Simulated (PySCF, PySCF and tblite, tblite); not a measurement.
# C₇H₉NO: conformers and averaged spectra, part 2 of 4

PySCF and tblite. Atoms count from 0.

## (5) Shieldings, conformer 2: PBE0/pcSseg-1

What the job is given:

```
{"job": {"xc": "PBE0", "basis": "pcSseg-1", "kind": "nmr", "pop": false}, "charge": 0, "multiplicity": 1}
C      2.886937    -0.867404    -0.408249
N      2.123151     0.057472    -0.759844
C      1.160496     0.593609     0.152777
C     -0.242770     0.526594    -0.477182
C     -0.719741    -0.888085    -0.595213
C     -1.859646    -1.110202     0.055372
C     -2.335691     0.119969     0.702880
O     -3.334229     0.262525     1.363943
C     -1.316056     1.204433     0.381277
H      2.888398    -1.325408     0.588293
H      3.602123    -1.244864    -1.123927
H      1.419251     1.646453     0.303910
H      1.160211     0.079927     1.129051
H     -0.168476     0.974335    -1.472852
H     -0.150095    -1.612241    -1.153396
H     -2.397359    -2.038746     0.125210
H     -0.913114     1.602948     1.312732
H     -1.812150     2.025003    -0.136441
```

What it wrote:

```text
coarse grid: 15336 points
cycle   1  E = -401.3788782501  dE =  1.494e+00  |g| = 7.963e-01  |ddm| = 3.891e+00
cycle   2  E = -400.9983942486  dE =  3.805e-01  |g| = 1.600e+00  |ddm| = 2.906e+00
cycle   3  E = -401.5042026167  dE = -5.058e-01  |g| = 1.847e-01  |ddm| = 2.236e+00
cycle   4  E = -401.5114984378  dE = -7.296e-03  |g| = 7.437e-02  |ddm| = 2.281e-01
cycle   5  E = -401.5125049672  dE = -1.007e-03  |g| = 3.610e-02  |ddm| = 8.025e-02
cycle   6  E = -401.5127847102  dE = -2.797e-04  |g| = 7.062e-03  |ddm| = 2.949e-02
cycle   7  E = -401.5127953050  dE = -1.059e-05  |g| = 1.806e-03  |ddm| = 7.491e-03
cycle   8  E = -401.5127960160  dE = -7.110e-07  |g| = 5.140e-04  |ddm| = 2.365e-03
final grid: 149008 points
cycle   9  E = -401.5771209757  dE = -3.448e-05  |g| = 1.284e-02  |ddm| = 3.466e-02
cycle  10  E = -401.5770331474  dE =  8.783e-05  |g| = 2.470e-02  |ddm| = 3.215e-02
cycle  11  E = -401.5771550382  dE = -1.219e-04  |g| = 2.708e-03  |ddm| = 2.399e-02
cycle  12  E = -401.5771566166  dE = -1.578e-06  |g| = 2.163e-04  |ddm| = 2.601e-03
cycle  13  E = -401.5771566245  dE = -7.868e-09  |g| = 1.181e-04  |ddm| = 3.026e-04
cycle  14  E = -401.5771566274  dE = -2.935e-09  |g| = 4.087e-05  |ddm| = 1.172e-04
cycle  15  E = -401.5771566278  dE = -3.815e-10  |g| = 1.349e-05  |ddm| = 4.647e-05
converged SCF energy = -401.5771566278

GIAO shielding tensors (ppm)
atom      isotropic    diamagn.    paramagn.     s11        s22        s33       span
  0 C       29.526     254.535    -225.009    -70.842     43.064    116.356    187.197
  1 N     -144.573     327.576    -472.148   -525.812   -163.263    255.357    781.169
  2 C      113.807     248.500    -134.693     83.443    106.081    151.895     68.452
  3 C      141.546     247.779    -106.232    134.993    144.320    145.326     10.333
  4 C       11.184     255.710    -244.526   -123.771      2.043    155.281    279.052
  5 C       45.047     254.612    -209.564    -53.850     50.587    138.405    192.255
  6 C      -23.402     250.316    -273.719   -101.568    -29.522     60.883    162.452
  7 O     -296.921     394.189    -691.109   -876.925   -367.500    353.663   1230.587
  8 C      146.089     251.294    -105.205    133.790    138.235    166.242     32.452
  9 H       23.954      30.917      -6.963     20.633     24.399     26.831      6.198
 10 H       24.312      28.299      -3.986     22.895     23.740     26.301      3.406
 11 H       27.256      30.784      -3.528     23.707     27.077     30.983      7.276
 12 H       29.018      32.864      -3.846     26.314     28.717     32.023      5.709
 13 H       28.131      31.584      -3.453     24.613     26.444     33.337      8.724
 14 H       23.990      32.794      -8.804     19.559     23.971     28.440      8.881
 15 H       25.450      31.272      -5.822     23.770     24.916     27.665      3.894
 16 H       29.915      30.943      -1.028     25.726     29.858     34.161      8.435
 17 H       29.132      29.508      -0.376     24.913     28.009     34.476      9.563
```

It took 23 s on 1 thread of AMD EPYC 7B13, shared host; peak memory 1 GiB.

Key values: HOMO -7.14 eV, LUMO -1.43 eV; dipole 3.55 D.

## (6) Shieldings, conformer 3: PBE0/pcSseg-1

What the job is given:

```
{"job": {"xc": "PBE0", "basis": "pcSseg-1", "kind": "nmr", "pop": false}, "charge": 0, "multiplicity": 1}
C      2.530408     0.549574    -0.519018
N      1.513087    -0.138271    -0.747366
C      1.040727    -1.086905     0.214342
C     -0.413400    -0.758967     0.597749
C     -0.522402     0.558528     1.303876
C     -1.406840     1.377495     0.741623
C     -2.029886     0.740573    -0.429796
O     -2.919453     1.182422    -1.113724
C     -1.336531    -0.597976    -0.614356
H      3.133451     0.480861     0.394764
H      2.852430     1.257258    -1.268058
H      1.667324    -1.123199     1.121701
H      1.060010    -2.069087    -0.268145
H     -0.764456    -1.555612     1.263402
H      0.076037     0.770238     2.175133
H     -1.673368     2.367176     1.066909
H     -0.749731    -0.548469    -1.532547
H     -2.066165    -1.399320    -0.718846
```

What it wrote:

```text
coarse grid: 15336 points
cycle   1  E = -401.3771004465  dE =  1.505e+00  |g| = 7.991e-01  |ddm| = 3.887e+00
cycle   2  E = -400.9921151544  dE =  3.850e-01  |g| = 1.602e+00  |ddm| = 2.926e+00
cycle   3  E = -401.5042591537  dE = -5.121e-01  |g| = 1.882e-01  |ddm| = 2.262e+00
cycle   4  E = -401.5116252084  dE = -7.366e-03  |g| = 8.097e-02  |ddm| = 2.443e-01
cycle   5  E = -401.5128138613  dE = -1.189e-03  |g| = 3.799e-02  |ddm| = 8.778e-02
cycle   6  E = -401.5131187702  dE = -3.049e-04  |g| = 7.181e-03  |ddm| = 2.913e-02
cycle   7  E = -401.5131296362  dE = -1.087e-05  |g| = 1.727e-03  |ddm| = 6.955e-03
cycle   8  E = -401.5131302591  dE = -6.228e-07  |g| = 5.809e-04  |ddm| = 2.339e-03
final grid: 149008 points
cycle   9  E = -401.5769048736  dE = -2.645e-05  |g| = 1.261e-02  |ddm| = 3.246e-02
cycle  10  E = -401.5768165078  dE =  8.837e-05  |g| = 2.473e-02  |ddm| = 3.260e-02
cycle  11  E = -401.5769373931  dE = -1.209e-04  |g| = 2.436e-03  |ddm| = 2.373e-02
cycle  12  E = -401.5769386981  dE = -1.305e-06  |g| = 2.088e-04  |ddm| = 2.346e-03
cycle  13  E = -401.5769387043  dE = -6.210e-09  |g| = 1.251e-04  |ddm| = 3.060e-04
cycle  14  E = -401.5769387078  dE = -3.480e-09  |g| = 4.281e-05  |ddm| = 1.339e-04
cycle  15  E = -401.5769387082  dE = -4.496e-10  |g| = 9.046e-06  |ddm| = 4.588e-05
converged SCF energy = -401.5769387082

GIAO shielding tensors (ppm)
atom      isotropic    diamagn.    paramagn.     s11        s22        s33       span
  0 C       29.880     253.416    -223.537    -70.312     43.506    116.444    186.756
  1 N     -137.542     328.953    -466.495   -521.041   -163.154    271.570    792.611
  2 C      119.000     247.348    -128.348     96.908    113.215    146.876     49.968
  3 C      140.379     248.851    -108.472    133.605    139.244    148.288     14.682
  4 C       13.208     256.212    -243.004   -114.626      9.917    144.333    258.960
  5 C       42.605     254.692    -212.087    -59.909     50.371    137.353    197.262
  6 C      -24.312     248.867    -273.180   -104.275    -29.427     60.765    165.040
  7 O     -295.998     395.169    -691.167   -872.811   -367.390    352.207   1225.018
  8 C      147.120     250.591    -103.471    135.903    138.175    167.281     31.378
  9 H       23.990      29.984      -5.994     20.524     24.406     27.039      6.515
 10 H       24.467      29.770      -5.303     22.826     23.697     26.878      4.053
 11 H       28.477      31.773      -3.296     25.649     27.488     32.293      6.643
 12 H       27.329      29.981      -2.652     24.815     25.662     31.508      6.693
 13 H       28.520      31.320      -2.800     24.992     26.586     33.981      8.990
 14 H       24.291      32.544      -8.254     20.089     25.111     27.672      7.583
 15 H       25.481      31.169      -5.688     23.459     25.120     27.864      4.405
 16 H       28.370      30.144      -1.774     23.698     28.584     32.827      9.128
 17 H       29.356      29.700      -0.344     25.153     28.298     34.616      9.464
```

Wall time 24 s (1 thread of AMD EPYC 7B13, shared host); peak memory 0.98 GiB.

In short: HOMO -6.98 eV, LUMO -1.29 eV; dipole 5.05 D.

## (7) Couplings, conformer 1: B3LYP/6-31G*+pcJ-1

What the job is given:

```
{"job": {"xc": "B3LYP", "basis": {"default": "6-31G*", "H": "pcJ-1"}, "nuclei": ["H", "F", "P", "Si", "B"], "kind": "j"}, "charge": 0, "multiplicity": 1}
C      2.861571    -0.800105    -0.382953
N      2.177497    -0.015426     0.308794
C      1.123562     0.747642    -0.285808
C     -0.197036     0.437064     0.440019
C     -1.299136     1.337085    -0.023862
C     -2.345696     0.673101    -0.509132
C     -2.114882    -0.777842    -0.443989
O     -2.866183    -1.654988    -0.791195
C     -0.729058    -0.971239     0.152773
H      2.728560    -0.953796    -1.461099
H      3.645484    -1.363588     0.100565
H      1.012384     0.561785    -1.367540
H      1.367083     1.803704    -0.131568
H     -0.013924     0.581686     1.509342
H     -1.202834     2.408202     0.042936
H     -3.255209     1.091168    -0.901850
H     -0.103029    -1.511412    -0.558380
H     -0.797913    -1.586723     1.049188
```

What it wrote:

```text
coarse grid: 15336 points
cycle   1  E = -402.0036723100  dE =  1.454e+00  |g| = 8.653e-01  |ddm| = 4.011e+00
cycle   2  E = -401.4752107907  dE =  5.285e-01  |g| = 1.800e+00  |ddm| = 2.908e+00
cycle   3  E = -402.1527789238  dE = -6.776e-01  |g| = 2.432e-01  |ddm| = 2.263e+00
cycle   4  E = -402.1662990603  dE = -1.352e-02  |g| = 9.050e-02  |ddm| = 3.250e-01
cycle   5  E = -402.1676958730  dE = -1.397e-03  |g| = 5.090e-02  |ddm| = 1.082e-01
cycle   6  E = -402.1682903806  dE = -5.945e-04  |g| = 8.785e-03  |ddm| = 4.501e-02
cycle   7  E = -402.1683071788  dE = -1.680e-05  |g| = 2.549e-03  |ddm| = 9.132e-03
cycle   8  E = -402.1683086615  dE = -1.483e-06  |g| = 7.424e-04  |ddm| = 3.015e-03
final grid: 149008 points
cycle   9  E = -402.0974311264  dE = -4.663e-05  |g| = 7.120e-03  |ddm| = 2.930e-02
cycle  10  E = -402.0974144749  dE =  1.665e-05  |g| = 1.140e-02  |ddm| = 1.641e-02
cycle  11  E = -402.0974425986  dE = -2.812e-05  |g| = 2.872e-03  |ddm| = 1.179e-02
cycle  12  E = -402.0974442694  dE = -1.671e-06  |g| = 2.480e-04  |ddm| = 2.660e-03
cycle  13  E = -402.0974442756  dE = -6.212e-09  |g| = 1.810e-04  |ddm| = 3.636e-04
cycle  14  E = -402.0974442837  dE = -8.085e-09  |g| = 4.781e-05  |ddm| = 1.923e-04
cycle  15  E = -402.0974442842  dE = -5.766e-10  |g| = 1.263e-05  |ddm| = 5.887e-05
converged SCF energy = -402.0974442842

Indirect spin-spin couplings (Hz)
  i      j    bonds     total        FC       PSO       DSO        SD
  9 H   10 H    2     16.953    17.774     2.532    -3.354         -
  9 H   11 H    4      0.458    -0.122    -1.399     1.979         -
  9 H   12 H    4     -3.592    -3.123     0.752    -1.221         -
  9 H   13 H    5     -0.404     0.004     0.852    -1.260         -
  9 H   14 H    6     -0.192     0.013     0.483    -0.688         -
  9 H   15 H    7     -0.268    -0.066     0.401    -0.602         -
  9 H   16 H    6      0.453     0.027    -1.030     1.456         -
  9 H   17 H    6     -0.223    -0.074     0.376    -0.525         -
 10 H   11 H    4     -1.793    -1.063     1.102    -1.831         -
 10 H   12 H    4     -3.918    -3.264     1.189    -1.844         -
 10 H   13 H    5     -0.295    -0.013     0.539    -0.822         -
 10 H   14 H    6     -0.268     0.024     0.657    -0.950         -
 10 H   15 H    7     -0.366    -0.081     0.586    -0.871         -
 10 H   17 H    6     -0.169    -0.063     0.218    -0.323         -
 11 H   12 H    2    -10.557   -10.281     1.523    -1.798         -
 11 H   13 H    3     10.555    11.330     1.754    -2.529         -
 11 H   14 H    4     -0.205    -0.150     0.277    -0.332         -
 11 H   16 H    4      0.340    -0.279    -1.273     1.892         -
 11 H   17 H    4     -0.452    -0.085     0.973    -1.340         -
 12 H   13 H    3      3.066     2.937     0.153    -0.023         -
 12 H   14 H    4      0.263    -0.206    -0.847     1.316         -
 12 H   15 H    5     -0.219     0.084     0.651    -0.954         -
 13 H   14 H    3      3.386     3.470     0.485    -0.569         -
 13 H   15 H    4     -3.329    -2.715     1.119    -1.733         -
 13 H   16 H    3      0.967     1.518     1.266    -1.817         -
 13 H   17 H    3      7.139     6.808    -0.484     0.815         -
 14 H   15 H    3      6.321     6.835     0.430    -0.944         -
 14 H   16 H    4     -0.396     0.181     1.214    -1.792         -
 14 H   17 H    4     -0.545     0.030     1.219    -1.794         -
 15 H   16 H    4     -0.563     0.040     1.151    -1.755         -
 15 H   17 H    4     -0.585     0.040     1.202    -1.827         -
 16 H   17 H    2    -21.111   -21.055     1.599    -1.655         -
```

Run time: 29 s. Hardware: 1 thread of AMD EPYC 7B13, shared host; peak memory 0.97 GiB.

In short: HOMO -6.53 eV, LUMO -1.31 eV; dipole 3.18 D.

## (8) Couplings, conformer 2: B3LYP/6-31G*+pcJ-1

What the job is given:

```
{"job": {"xc": "B3LYP", "basis": {"default": "6-31G*", "H": "pcJ-1"}, "nuclei": ["H", "F", "P", "Si", "B"], "kind": "j"}, "charge": 0, "multiplicity": 1}
C      2.886937    -0.867404    -0.408249
N      2.123151     0.057472    -0.759844
C      1.160496     0.593609     0.152777
C     -0.242770     0.526594    -0.477182
C     -0.719741    -0.888085    -0.595213
C     -1.859646    -1.110202     0.055372
C     -2.335691     0.119969     0.702880
O     -3.334229     0.262525     1.363943
C     -1.316056     1.204433     0.381277
H      2.888398    -1.325408     0.588293
H      3.602123    -1.244864    -1.123927
H      1.419251     1.646453     0.303910
H      1.160211     0.079927     1.129051
H     -0.168476     0.974335    -1.472852
H     -0.150095    -1.612241    -1.153396
H     -2.397359    -2.038746     0.125210
H     -0.913114     1.602948     1.312732
H     -1.812150     2.025003    -0.136441
```

What it wrote:

```text
coarse grid: 15336 points
cycle   1  E = -402.0050951010  dE =  1.449e+00  |g| = 8.634e-01  |ddm| = 4.011e+00
cycle   2  E = -401.4873525414  dE =  5.177e-01  |g| = 1.789e+00  |ddm| = 2.870e+00
cycle   3  E = -402.1532205801  dE = -6.659e-01  |g| = 2.429e-01  |ddm| = 2.226e+00
cycle   4  E = -402.1667536910  dE = -1.353e-02  |g| = 8.811e-02  |ddm| = 3.231e-01
cycle   5  E = -402.1680454273  dE = -1.292e-03  |g| = 5.073e-02  |ddm| = 1.062e-01
cycle   6  E = -402.1686363534  dE = -5.909e-04  |g| = 8.524e-03  |ddm| = 4.487e-02
cycle   7  E = -402.1686522327  dE = -1.588e-05  |g| = 2.422e-03  |ddm| = 8.796e-03
cycle   8  E = -402.1686535822  dE = -1.350e-06  |g| = 6.832e-04  |ddm| = 2.883e-03
final grid: 149008 points
cycle   9  E = -402.0975466007  dE = -4.628e-05  |g| = 7.444e-03  |ddm| = 3.237e-02
cycle  10  E = -402.0975295727  dE =  1.703e-05  |g| = 1.155e-02  |ddm| = 1.725e-02
cycle  11  E = -402.0975591767  dE = -2.960e-05  |g| = 3.165e-03  |ddm| = 1.240e-02
cycle  12  E = -402.0975612532  dE = -2.076e-06  |g| = 1.962e-04  |ddm| = 2.889e-03
cycle  13  E = -402.0975612577  dE = -4.554e-09  |g| = 1.353e-04  |ddm| = 2.851e-04
cycle  14  E = -402.0975612618  dE = -4.056e-09  |g| = 4.590e-05  |ddm| = 1.370e-04
cycle  15  E = -402.0975612623  dE = -4.703e-10  |g| = 1.502e-05  |ddm| = 5.255e-05
converged SCF energy = -402.0975612623

Indirect spin-spin couplings (Hz)
  i      j    bonds     total        FC       PSO       DSO        SD
  9 H   10 H    2     17.251    18.075     2.545    -3.369         -
  9 H   11 H    4     -3.750    -3.302     0.723    -1.171         -
  9 H   12 H    4      0.457    -0.121    -1.394     1.972         -
  9 H   13 H    5     -0.374     0.030     0.861    -1.266         -
  9 H   14 H    6      0.193     0.076    -0.233     0.350         -
  9 H   17 H    6     -0.258     0.009     0.643    -0.910         -
 10 H   11 H    4     -4.096    -3.447     1.183    -1.832         -
 10 H   12 H    4     -1.820    -1.090     1.100    -1.830         -
 10 H   13 H    5     -0.234     0.043     0.546    -0.824         -
 10 H   15 H    7     -0.203    -0.002     0.417    -0.618         -
 10 H   16 H    6     -0.170     0.115     0.621    -0.907         -
 10 H   17 H    6     -0.264     0.015     0.642    -0.922         -
 11 H   12 H    2    -10.780   -10.498     1.527    -1.809         -
 11 H   13 H    3      4.330     4.229     0.150    -0.049         -
 11 H   14 H    4     -0.873    -0.387     1.181    -1.668         -
 11 H   16 H    4      0.355    -0.150    -0.997     1.502         -
 12 H   13 H    3     10.856    11.630     1.753    -2.527         -
 12 H   14 H    4     -0.197    -0.175     0.177    -0.199         -
 12 H   16 H    4      0.293    -0.220    -1.014     1.527         -
 12 H   17 H    4     -0.482    -0.100     0.992    -1.374         -
 13 H   14 H    3      3.428     3.460     0.387    -0.420         -
 13 H   15 H    4     -3.028    -2.413     1.120    -1.735         -
 13 H   16 H    3      1.307     1.878     1.302    -1.874         -
 13 H   17 H    3      7.815     7.515    -0.410     0.710         -
 14 H   15 H    3      6.399     6.885     0.394    -0.881         -
 14 H   16 H    4     -0.365     0.218     1.225    -1.809         -
 14 H   17 H    4     -0.555     0.010     1.197    -1.761         -
 15 H   16 H    4     -0.592     0.026     1.184    -1.801         -
 15 H   17 H    4     -0.636    -0.010     1.205    -1.831         -
 16 H   17 H    2    -20.556   -20.441     1.742    -1.857         -
```

Run time: 29 s. Hardware: 1 thread of AMD EPYC 7B13, shared host; peak memory 0.98 GiB.

Key values: HOMO -6.53 eV, LUMO -1.29 eV; dipole 3.36 D.

## (9) Couplings, conformer 3: B3LYP/6-31G*+pcJ-1

What the job is given:

```
{"job": {"xc": "B3LYP", "basis": {"default": "6-31G*", "H": "pcJ-1"}, "nuclei": ["H", "F", "P", "Si", "B"], "kind": "j"}, "charge": 0, "multiplicity": 1}
C      2.530408     0.549574    -0.519018
N      1.513087    -0.138271    -0.747366
C      1.040727    -1.086905     0.214342
C     -0.413400    -0.758967     0.597749
C     -0.522402     0.558528     1.303876
C     -1.406840     1.377495     0.741623
C     -2.029886     0.740573    -0.429796
O     -2.919453     1.182422    -1.113724
C     -1.336531    -0.597976    -0.614356
H      3.133451     0.480861     0.394764
H      2.852430     1.257258    -1.268058
H      1.667324    -1.123199     1.121701
H      1.060010    -2.069087    -0.268145
H     -0.764456    -1.555612     1.263402
H      0.076037     0.770238     2.175133
H     -1.673368     2.367176     1.066909
H     -0.749731    -0.548469    -1.532547
H     -2.066165    -1.399320    -0.718846
```

What it wrote:

```text
coarse grid: 15336 points
cycle   1  E = -402.0020748517  dE =  1.460e+00  |g| = 8.667e-01  |ddm| = 4.009e+00
cycle   2  E = -401.4692831589  dE =  5.328e-01  |g| = 1.801e+00  |ddm| = 2.919e+00
cycle   3  E = -402.1523082723  dE = -6.830e-01  |g| = 2.459e-01  |ddm| = 2.282e+00
cycle   4  E = -402.1657980313  dE = -1.349e-02  |g| = 9.759e-02  |ddm| = 3.392e-01
cycle   5  E = -402.1674277678  dE = -1.630e-03  |g| = 5.313e-02  |ddm| = 1.162e-01
cycle   6  E = -402.1680633782  dE = -6.356e-04  |g| = 8.943e-03  |ddm| = 4.519e-02
cycle   7  E = -402.1680807912  dE = -1.741e-05  |g| = 2.419e-03  |ddm| = 8.686e-03
cycle   8  E = -402.1680820661  dE = -1.275e-06  |g| = 8.953e-04  |ddm| = 2.974e-03
final grid: 149008 points
cycle   9  E = -402.0964421135  dE = -3.961e-05  |g| = 7.234e-03  |ddm| = 2.636e-02
cycle  10  E = -402.0964230317  dE =  1.908e-05  |g| = 1.189e-02  |ddm| = 1.777e-02
cycle  11  E = -402.0964540423  dE = -3.101e-05  |g| = 2.840e-03  |ddm| = 1.241e-02
cycle  12  E = -402.0964557090  dE = -1.667e-06  |g| = 2.225e-04  |ddm| = 2.566e-03
cycle  13  E = -402.0964557128  dE = -3.859e-09  |g| = 1.765e-04  |ddm| = 3.470e-04
cycle  14  E = -402.0964557204  dE = -7.585e-09  |g| = 4.462e-05  |ddm| = 1.830e-04
cycle  15  E = -402.0964557209  dE = -4.741e-10  |g| = 9.998e-06  |ddm| = 5.036e-05
converged SCF energy = -402.0964557209

Indirect spin-spin couplings (Hz)
  i      j    bonds     total        FC       PSO       DSO        SD
  9 H   10 H    2     16.983    17.796     2.516    -3.330         -
  9 H   11 H    4      0.424    -0.138    -1.352     1.914         -
  9 H   12 H    4     -3.606    -3.137     0.758    -1.227         -
  9 H   13 H    5     -0.370    -0.107     0.632    -0.895         -
  9 H   14 H    6      0.322     0.092    -0.461     0.692         -
  9 H   15 H    7     -0.157     0.000     0.323    -0.480         -
  9 H   16 H    6     -0.487    -0.158     0.635    -0.963         -
  9 H   17 H    6     -0.352    -0.001     0.805    -1.156         -
 10 H   11 H    4     -1.805    -1.065     1.116    -1.856         -
 10 H   12 H    4     -3.879    -3.226     1.182    -1.835         -
 10 H   13 H    5     -0.159     0.302     1.028    -1.488         -
 10 H   14 H    6     -0.170     0.029     0.414    -0.612         -
 10 H   17 H    6     -0.321     0.000     0.720    -1.041         -
 11 H   12 H    2    -11.128   -10.827     1.614    -1.915         -
 11 H   13 H    3      2.114     1.991     0.069     0.055         -
 11 H   14 H    4      0.240    -0.214    -0.844     1.299         -
 11 H   15 H    5     -0.256     0.078     0.696    -1.030         -
 11 H   16 H    4     -0.224     0.240     1.067    -1.530         -
 11 H   17 H    4     -0.709    -0.301     1.070    -1.477         -
 12 H   13 H    3      5.635     5.488     0.023     0.124         -
 12 H   14 H    4     -0.742    -0.321     1.076    -1.497         -
 13 H   14 H    3      3.136     3.244     0.518    -0.625         -
 13 H   15 H    4     -3.391    -2.776     1.105    -1.719         -
 13 H   16 H    3      1.895     2.513     1.410    -2.028         -
 13 H   17 H    3      7.290     7.016    -0.359     0.634         -
 14 H   15 H    3      6.354     6.858     0.379    -0.883         -
 14 H   16 H    4     -0.569    -0.006     1.171    -1.733         -
 14 H   17 H    4     -0.322     0.272     1.261    -1.855         -
 15 H   16 H    4     -0.582    -0.008     1.088    -1.662         -
 15 H   17 H    4     -0.569     0.079     1.247    -1.896         -
 16 H   17 H    2    -20.374   -20.264     1.679    -1.788         -
```

Run time: 30 s. Hardware: 1 thread of AMD EPYC 7B13, shared host; peak memory 0.96 GiB.

This run: HOMO -6.39 eV, LUMO -1.16 eV; dipole 4.69 D.

[end of part 2 of 4]
